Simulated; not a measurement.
# Ti2H: properties of a relaxed candidate, part 3 of 3

This session takes a relaxed cell of Ti2H and sets out to compute bands, density of states and charges, tighten the relaxation and test it by its phonons.

DFT PBE, scalar-relativistic, plane waves, PAW.

## Step 5: Force constants and dispersion

The input, input.yaml:

```yaml
crystal:
  lattice:
    - [2.7883717911, 0.0, 0.0]
    - [0.0, 2.7883717911, 0.0]
    - [0.0, 0.0, 4.6845216222]
  atoms:
    - { symbol: Ti, position: [0.0, 0.0, 0.3146146885] }
    - { symbol: Ti, position: [0.5, 0.5, 0.8293314703] }
    - { symbol: H, position: [0.5, 0.5, 0.2540828412] }
basis:
  ecutwfc: 420
kpoints:
  mp_grid: { grid: [16, 16, 10] }
hamiltonian:
  xc: pbe
scf:
  occupations: { method: fermi_dirac, width: 0.15 }
output:
  eigenvalues: true
phonons:
  method: dfpt
  eigenvectors: true
  qmesh: [4, 4, 2]
  temperatures: { t_max: 1000, t_step: 100 }
  qpath:
    path:
      - [[0.0, 0.0, 0.0], [0.0, 0.5, 0.0], [0.5, 0.5, 0.0], [0.0, 0.0, 0.0], [0.0, 0.0, 0.5], [0.0, 0.5, 0.5], [0.5, 0.5, 0.5], [0.0, 0.0, 0.5]]
      - [[0.0, 0.5, 0.0], [0.0, 0.5, 0.5]]
      - [[0.5, 0.5, 0.0], [0.5, 0.5, 0.5]]
    npoints: 8
```

Command:

```sh
> dft run input.yaml --threads 1 --pin off --max-ram 3072MiB --backend cpu --events-out ev --progress --plain --runs-dir out
```

Standard output:

```text
Warning: RAYON_NUM_THREADS=1 ignored (pool sized by the plan → 1); use --threads N
Engine: dft, x86_64-unknown-linux-gnu
Pseudopotentials: kind: paw
Pseudopotential: Ti, paw, valence charge 12, recommended cutoff 420 eV (normal), Ti.paw
Pseudopotential: H, paw, valence charge 1, recommended cutoff 420 eV (normal), H.paw
Functional definition: PBE
  parameter kappa = 0.804
  parameter beta = 0.06672455060314922
  exchange = pbe_x(kappa = kappa, mu = beta*pi^2/3)
  correlation = pbe_c(beta = beta)
Crystal: 3 atoms, lattice volume = 36.422 Å³
Basis set: ecut = 420 eV, 715 PW (Γ), exchange–correlation on 40×40×64 points (8 copies of the dense FFT grid, shifted against one another)
Bands: 17, of which v1, the nominal top of the filled ones, is band 13 counted from 1 (12 counted from 0)
Symmetry: 8 space group operations
k-points: 270 of 2560 (time reversal used)
Non-local potential: Ti, projectors of the file, l = 0: 3, l = 1: 2, l = 2: 3, l = 3: 1
Non-local potential: H, projectors of the file, l = 0: 2, l = 1: 1
PAW form: soft (Blöchl's): semilocal exchange-correlation on the pseudo side does not see the compensation charge
PAW one-centre angular grid: Ti, 590 points (default); XC on 64 Gauss nodes
PAW one-centre angular grid: H, 110 points (default); XC on 64 Gauss nodes
Initial density: superposition of atomic densities (neutral atoms: chi_scale 0, normalization atom), corrected by the library's trained network
Initial wavefunctions: pseudopotential atomic-orbital guess
Functional: x = pbe(κ = 0.804, μ = 0.2195149727645171), c = pbe(β = 0.06672455060314922)
SCF iter   1: F=—  HF=-5015.922213 eV  |F-HF|=—  |Δ(HF+E_count)|=         —  Δρ=2.13e-2  dr2=4.15e-1  ethr=1.77e-3  ⟨swp⟩=4.0  Hψ=18231  notcnv=0
preconditioner: auto → none  [metal: Δε(μ)=0.006 eV  Ē_g=3.990 eV  σ=0.150 eV  W_gap=0.01  n_scr=6 (ndim 8)  ℏωp=18.5 eV  f_vac=0.000  D(μ)=3.49/eV (n_scr^D=46)  sad-step TF]
SCF iter   2: F=—  HF=-5015.917481 eV  |F-HF|=—  |Δ(HF+E_count)|=   4.73e-3  Δρ=1.96e-2  dr2=3.43e-1  ethr=1.66e-3  ⟨swp⟩=1.0  Hψ=6750  notcnv=0
SCF iter   3: F=—  HF=-5015.897959 eV  |F-HF|=—  |Δ(HF+E_count)|=   1.95e-2  Δρ=4.38e-3  dr2=1.03e-2  ethr=1.37e-3  ⟨swp⟩=2.1  Hψ=5826  notcnv=0
SCF iter   4: F=—  HF=-5015.898551 eV  |F-HF|=—  |Δ(HF+E_count)|=   5.91e-4  Δρ=2.39e-3  dr2=5.98e-3  ethr=4.14e-5  ⟨swp⟩=2.2  Hψ=6743  notcnv=0
SCF iter   5: F=—  HF=-5015.897380 eV  |F-HF|=—  |Δ(HF+E_count)|=   1.17e-3  Δρ=9.43e-4  dr2=8.77e-4  ethr=2.39e-5  ⟨swp⟩=2.2  Hψ=6669  notcnv=0
SCF iter   6: F=—  HF=-5015.897188 eV  |F-HF|=—  |Δ(HF+E_count)|=   1.92e-4  Δρ=2.00e-4  dr2=1.72e-5  ethr=3.51e-6  ⟨swp⟩=2.0  Hψ=5829  notcnv=0
SCF iter   7: F=—  HF=-5015.897185 eV  |F-HF|=—  |Δ(HF+E_count)|=   2.73e-6  Δρ=4.90e-5  dr2=6.86e-7  ethr=6.87e-8  ⟨swp⟩=2.1  Hψ=5587  notcnv=0
SCF iter   8: F=—  HF=-5015.897185 eV  |F-HF|=—  |Δ(HF+E_count)|=   4.51e-7  Δρ=8.20e-6  dr2=1.24e-8  ethr=2.74e-9  ⟨swp⟩=2.3  Hψ=6445  notcnv=0
SCF iter   9: F=—  HF=-5015.897185 eV  |F-HF|=—  |Δ(HF+E_count)|=   7.28e-9  Δρ=1.74e-6  dr2=6.24e-10  ethr=4.94e-11  ⟨swp⟩=2.1  Hψ=7556  notcnv=0
SCF iter  10: F=—  HF=-5015.897185 eV  |F-HF|=—  |Δ(HF+E_count)|=  5.22e-10  Δρ=3.95e-7  dr2=5.44e-11  ethr=2.50e-12  ⟨swp⟩=2.0  Hψ=5873  notcnv=0
SCF iter  11: F=-5015.897185 eV  HF=-5015.897185 eV  |F-HF|=0.00e0  |Δ(HF+E_count)|=  6.37e-12  Δρ=9.73e-8  dr2=2.83e-12  ethr=1.00e-12  ⟨swp⟩=4.3  Hψ=16911  notcnv=0
the search or the solves at the SCF's close seem to have found levels that the self-consistency loop had missed (the run counts 14). By its estimate they hold 2.29e-12 electrons. The energies and the density leave them out; if the run goes on with those levels, later outputs use occupations computed again with them
SCF 1 converged in 11 iterations: F = -5015.897185 eV  dr2 = 2.83e-12
phonons: the bands overlap, so this run is a metal and interpolates without the dipole-dipole term. If the crystal is really an insulator or semiconductor, its LO-TO splitting is missing
NSCF: frozen V_eff on 270 k-points
NSCF: frozen V_eff on 486 k-points
DFPT response loops at q = (0, 0, 0) (fractional): preconditioner auto → Kerker (q_TF=auto, 2.562 Å⁻¹) (partly filled bands, converged f_vac=0.000); β = 1.00, the filter's whole step (`scf.mixing.beta` (0.50) is not read by the response loops under this deck's `scf.mixing.preconditioner`; to damp them name `kerker` or `kerker_dos`, under which they read `scf.mixing.beta`, and type it under 1.00, their step now; both keys bind the ground state too); Broyden in place of MSR1
NSCF: frozen V_eff on 972 k-points
DFPT response loops at q = (0, 0, -0.5) (fractional): mixed as the last ones told, above
NSCF: frozen V_eff on 1728 k-points
DFPT response loops at q = (0, 0.25, 0) (fractional): mixed as the last ones told, above
NSCF: frozen V_eff on 1728 k-points
DFPT response loops at q = (0, 0.25, -0.5) (fractional): mixed as the last ones told, above
NSCF: frozen V_eff on 972 k-points
DFPT response loops at q = (0, -0.5, 0) (fractional): mixed as the last ones told, above
NSCF: frozen V_eff on 972 k-points
DFPT response loops at q = (0, -0.5, -0.5) (fractional): mixed as the last ones told, above
NSCF: frozen V_eff on 3072 k-points
DFPT response loops at q = (0.25, 0.25, 0) (fractional): mixed as the last ones told, above
phonons.qmesh, q = [0.2500, 0.2500, 0.0000]: its response loops start from zero, take more passes and end by a threshold: the memory limit or budget leaves too little room for the subspace of the ground state's own states beside the solves, or none could be made (phonons.method)
NSCF: frozen V_eff on 3072 k-points
DFPT response loops at q = (0.25, 0.25, -0.5) (fractional): mixed as the last ones told, above
phonons.qmesh, q = [0.2500, 0.2500, -0.5000]: its response loops start from zero, take more passes and end by a threshold: the memory limit or budget leaves too little room for the subspace of the ground state's own states beside the solves, or none could be made (phonons.method)
```

Run time: 34 min. Hardware: 1 thread of Intel Xeon Platinum 8488C (Sapphire Rapids), shared host.

The run hit its time limit, so its numbers aren't used.

## Step 6: Linear response at Γ

Edit input.yaml of step 5 so:

```diff
@@ -22,9 +22 @@
   eigenvectors: true
-  qmesh: [4, 4, 2]
-  temperatures: { t_max: 1000, t_step: 100 }
-  qpath:
-    path:
-      - [[0.0, 0.0, 0.0], [0.0, 0.5, 0.0], [0.5, 0.5, 0.0], [0.0, 0.0, 0.0], [0.0, 0.0, 0.5], [0.0, 0.5, 0.5], [0.5, 0.5, 0.5], [0.0, 0.0, 0.5]]
-      - [[0.0, 0.5, 0.0], [0.0, 0.5, 0.5]]
-      - [[0.5, 0.5, 0.0], [0.5, 0.5, 0.5]]
-    npoints: 8
```

Command:

```sh
> dft run input.yaml --threads 1 --pin off --max-ram 3072MiB --backend cpu --events-out ev --progress --plain --runs-dir out
```

Standard output:

```text
Warning: RAYON_NUM_THREADS=1 ignored (pool sized by the plan → 1); use --threads N
zone centre: on kpoints.mp_grid the ground state, and the responses unless they are solved on pairs of k-points, stand on 486 of the mesh's 2560 k-points, reduced under 4 symmetry operations, with k and −k counted as one. Each operation leaves every solved displacement unchanged or reverses it
[... 9 set-up lines as earlier in the session ...]
Crystal: 3 atoms, lattice volume = 36.422 Å³
Basis set: ecut = 420 eV, 715 PW (Γ), exchange–correlation on 40×40×64 points (8 copies of the dense FFT grid, shifted against one another)
Bands: 17, of which v1, the nominal top of the filled ones, is band 13 counted from 1 (12 counted from 0)
[... 1 set-up line as earlier in the session ...]
k-points: 486 of 2560 (irreducible under 4 space group operations, time reversal used)
[... 8 set-up lines as earlier in the session ...]
SCF iter   1: F=—  HF=-5015.922240 eV  |F-HF|=—  |Δ(HF+E_count)|=         —  Δρ=2.13e-2  dr2=4.15e-1  ethr=1.77e-3  ⟨swp⟩=4.0  Hψ=33093  notcnv=0
preconditioner: auto → none  [metal: Δε(μ)=0.006 eV  Ē_g=3.990 eV  σ=0.150 eV  W_gap=0.01  n_scr=6 (ndim 8)  ℏωp=18.5 eV  f_vac=0.000  D(μ)=3.49/eV (n_scr^D=46)  sad-step TF]
SCF iter   2: F=—  HF=-5015.917482 eV  |F-HF|=—  |Δ(HF+E_count)|=   4.76e-3  Δρ=1.96e-2  dr2=3.43e-1  ethr=1.66e-3  ⟨swp⟩=1.0  Hψ=12150  notcnv=0
SCF iter   3: F=—  HF=-5015.897967 eV  |F-HF|=—  |Δ(HF+E_count)|=   1.95e-2  Δρ=4.38e-3  dr2=1.04e-2  ethr=1.37e-3  ⟨swp⟩=2.1  Hψ=10304  notcnv=0
SCF iter   4: F=—  HF=-5015.898548 eV  |F-HF|=—  |Δ(HF+E_count)|=   5.80e-4  Δρ=2.39e-3  dr2=5.97e-3  ethr=4.15e-5  ⟨swp⟩=2.2  Hψ=12113  notcnv=0
SCF iter   5: F=—  HF=-5015.897381 eV  |F-HF|=—  |Δ(HF+E_count)|=   1.17e-3  Δρ=9.44e-4  dr2=8.78e-4  ethr=2.39e-5  ⟨swp⟩=2.2  Hψ=12105  notcnv=0
SCF iter   6: F=—  HF=-5015.897188 eV  |F-HF|=—  |Δ(HF+E_count)|=   1.93e-4  Δρ=2.01e-4  dr2=1.73e-5  ethr=3.51e-6  ⟨swp⟩=2.0  Hψ=10519  notcnv=0
SCF iter   7: F=—  HF=-5015.897184 eV  |F-HF|=—  |Δ(HF+E_count)|=   3.50e-6  Δρ=4.93e-5  dr2=6.97e-7  ethr=6.91e-8  ⟨swp⟩=2.1  Hψ=10071  notcnv=0
SCF iter   8: F=—  HF=-5015.897185 eV  |F-HF|=—  |Δ(HF+E_count)|=   5.99e-7  Δρ=8.29e-6  dr2=1.26e-8  ethr=2.79e-9  ⟨swp⟩=2.3  Hψ=11597  notcnv=0
SCF iter   9: F=—  HF=-5015.897185 eV  |F-HF|=—  |Δ(HF+E_count)|=   7.25e-9  Δρ=1.75e-6  dr2=6.25e-10  ethr=5.04e-11  ⟨swp⟩=2.1  Hψ=13654  notcnv=0
SCF iter  10: F=—  HF=-5015.897185 eV  |F-HF|=—  |Δ(HF+E_count)|=  5.36e-10  Δρ=3.99e-7  dr2=5.61e-11  ethr=2.50e-12  ⟨swp⟩=2.0  Hψ=10563  notcnv=0
SCF iter  11: F=-5015.897185 eV  HF=-5015.897185 eV  |F-HF|=0.00e0  |Δ(HF+E_count)|=  4.55e-12  Δρ=9.78e-8  dr2=2.85e-12  ethr=1.00e-12  ⟨swp⟩=4.3  Hψ=30516  notcnv=0
the search or the solves at the SCF's close seem to have found levels that the self-consistency loop had missed (the run counts 23). By its estimate they hold 2.29e-12 electrons. The energies and the density leave them out; if the run goes on with those levels, later outputs use occupations computed again with them
SCF 1 converged in 11 iterations: F = -5015.897185 eV  dr2 = 2.85e-12
DFPT response loops at Γ: preconditioner auto → Kerker (q_TF=auto, 2.562 Å⁻¹) (partly filled bands, converged f_vac=0.000); β = 1.00, the filter's whole step (`scf.mixing.beta` (0.50) is not read by the response loops under this deck's `scf.mixing.preconditioner`; to damp them name `kerker` or `kerker_dos`, under which they read `scf.mixing.beta`, and type it under 1.00, their step now; both keys bind the ground state too); Broyden in place of MSR1
SCF converged after 11 iterations
Free energy (F): -5015.897185 eV
Harris-Foulkes:  -5015.897185 eV  (|F-HF|=0.00e0)
Internal energy: -5015.642225 eV  (E = F + TS)
E sigma→0 (E₀):  -5015.769705 eV
Entropy (-TS):   -0.254960 eV (-84.987 meV/atom)
Fermi energy:    13.052904 eV
--- Per-component energies (eV) ---
  E_band       = -316.451671
  E_kinetic    = 560.538810
  E_local      = -1652.986558  (includes V_loc(G=0)·N_el)
  E_nonlocal   = 18.031872
  E_hartree    = 678.869011
  E_xc         = -204.825896
  E_vxc        = -256.768240  (∫ρ·V_xc dr)
  E_paw        = -2096.118726  (= ΣΔE_a)
  E_vpaw       = -343.004614  (= ΣTr[D̂ρ^β])
  E_aug_tail   = -0.000957  (compensation charges beyond the density's cutoff)
  E_ewald      = -2319.149780
  E_smearing   = -0.254960  (= −TS)
  E_closure    = -0.000000  (closes the sum)
  Σ components = -5015.897185   (vs F -5015.897185, Δ=0.00e0)
--- Band table (eV; the first three rows and the last of 486) ---
  k-point 0: bands = ["-43.6323", "-43.5360", "-20.0730", "-19.6495", "-19.6495", "-19.5748", "-19.5319", "-19.5319", "4.3563", "9.2937", "11.4948", "13.0083", "13.2790", "14.3668", "14.4231", "14.4231", "16.0455"]
  k-point 1: bands = ["-43.6303", "-43.5380", "-20.0622", "-19.6470", "-19.6470", "-19.5866", "-19.5345", "-19.5345", "4.4057", "9.2759", "11.5242", "12.9669", "13.1546", "14.3001", "14.4634", "14.4634", "16.0552"]
  k-point 2: bands = ["-43.6245", "-43.5439", "-20.0310", "-19.6397", "-19.6397", "-19.6207", "-19.5418", "-19.5418", "4.5420", "9.2103", "11.6101", "12.8502", "12.8953", "14.1030", "14.5824", "14.5824", "16.0828"]
  k-point 485: bands = ["-43.4684", "-43.4319", "-20.0819", "-20.0819", "-20.0135", "-20.0135", "-19.7622", "-19.6499", "6.5738", "11.3251", "12.5206", "12.5206", "12.9790", "12.9790", "14.4497", "15.0402", "17.2306"]
--- Phonons (Γ-DFPT): 6 representative perturbations + reference, on 486 of 2560 k-points (Σ response iterations 22) ---
  k mesh reduced under 4 symmetry operations, with k and −k counted as one. Each operation leaves every solved displacement unchanged or reverses it
  ASR residual: 2.760e-3 → 0.000e0 eV/Å²; symmetrization residual: 3.067e-6 eV/Å²
  ASR residual per site (eV/Å²): 2.67e-3 2.76e-3 5.27e-5
  Γ frequencies (cm⁻¹): 0.00 0.00 0.00 157.08 179.49 179.49 788.02 1167.32 1167.32
  non-analytic LO–TO correction: not included (Born effective charges unavailable; polar crystals: no LO–TO splitting at Γ)
```

Wall time 2.2 min (1 thread of Intel Xeon Platinum 8488C (Sapphire Rapids), shared host); peak memory 1.3 GiB.

Optical levels at the zone centre, without the three acoustic modes (i: imaginary):

| cm⁻¹ | modes |
| --- | --- |
| 157 | 1 |
| 179 | 2 |
| 788 | 1 |
| 1167 | 2 |

Displacements in the lowest optical mode (157 cm⁻¹), eigenvector over the root of the mass, scaled so that the longest move is 1.

| atom | x | y | z |
| --- | --- | --- | --- |
| Ti1 | 0.00 | 0.00 | -1.00 |
| Ti2 | 0.00 | 0.00 | 0.99 |
| H3 | 0.00 | 0.00 | 0.58 |

Displacements in the highest mode (1167 cm⁻¹), eigenvector over the root of the mass, scaled so that the longest move is 1. It is one member of a degenerate level, so its direction within the level is arbitrary.

| atom | x | y | z |
| --- | --- | --- | --- |
| Ti1 | 0.00 | -0.02 | 0.00 |
| Ti2 | 0.00 | 0.00 | 0.00 |
| H3 | 0.00 | 1.00 | 0.00 |

## Step 7: Summary of results

This closing draws on all 3 parts.

| quantity | value |
| --- | --- |
| gap | none (metal) |
| states at the Fermi level | 4.43 per eV per cell |
| Bader charges | Ti +0.29 to +0.51, H -0.80 e |
| optical modes at Γ | 157 to 1167 cm⁻¹ |

In words: There is no gap at this level. Of the projected weight within 0.25 eV of the Fermi level, the largest part is Ti 3d (95 %). Bader charges reach 0.8 e, so charge transfer in this metal is moderate. All optical modes at Γ are real, so no distortion that keeps the cell lowers the energy to second order; that says nothing of other wave vectors. For a metal these values are sensitive to the k mesh.
